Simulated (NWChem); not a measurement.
Isomers of C₃H₄F₂, each optimised at B3LYP/6-31G* with NWChem, gas phase unless a solvent is named. Flexible species stand in one conformer each, which need not be the lowest. Pople sets run with spherical d functions. Relative energies count from the lowest isomer at each level and are electronic, without zero-point energy, on those geometries.

A: CC=C(F)F
B: FC1(F)CC1
C: C=CC(F)F
D: F[C@@H]1C[C@H]1F

Problem. Which isomer is lowest, and do the levels agree? Levels: B3LYP/6-31G*; PBE/def2-SVP; B3LYP/def2-SVP; PBE0/def2-SVP; PW6B95/def2-SVP; CAM-B3LYP/def2-SVP; BLYP/def2-SVP.

Solution. All put A lowest.
```
quantity                                          A     B    C     D
----------------------------------------------  ---  ----  ---  ----
relative energy, B3LYP/6-31G* (kcal/mol)        0.0  10.3  2.2  19.2
relative energy, PBE/def2-SVP (kcal/mol)        0.0   8.3  4.5  17.1
relative energy, B3LYP/def2-SVP (kcal/mol)      0.0  10.0  2.0  18.2
relative energy, PBE0/def2-SVP (kcal/mol)       0.0   6.0  3.1  14.9
relative energy, PW6B95/def2-SVP (kcal/mol)     0.0   7.0  2.5  15.6
relative energy, CAM-B3LYP/def2-SVP (kcal/mol)  0.0   7.7  1.7  16.4
relative energy, BLYP/def2-SVP (kcal/mol)       0.0  12.3  2.9  20.4
```
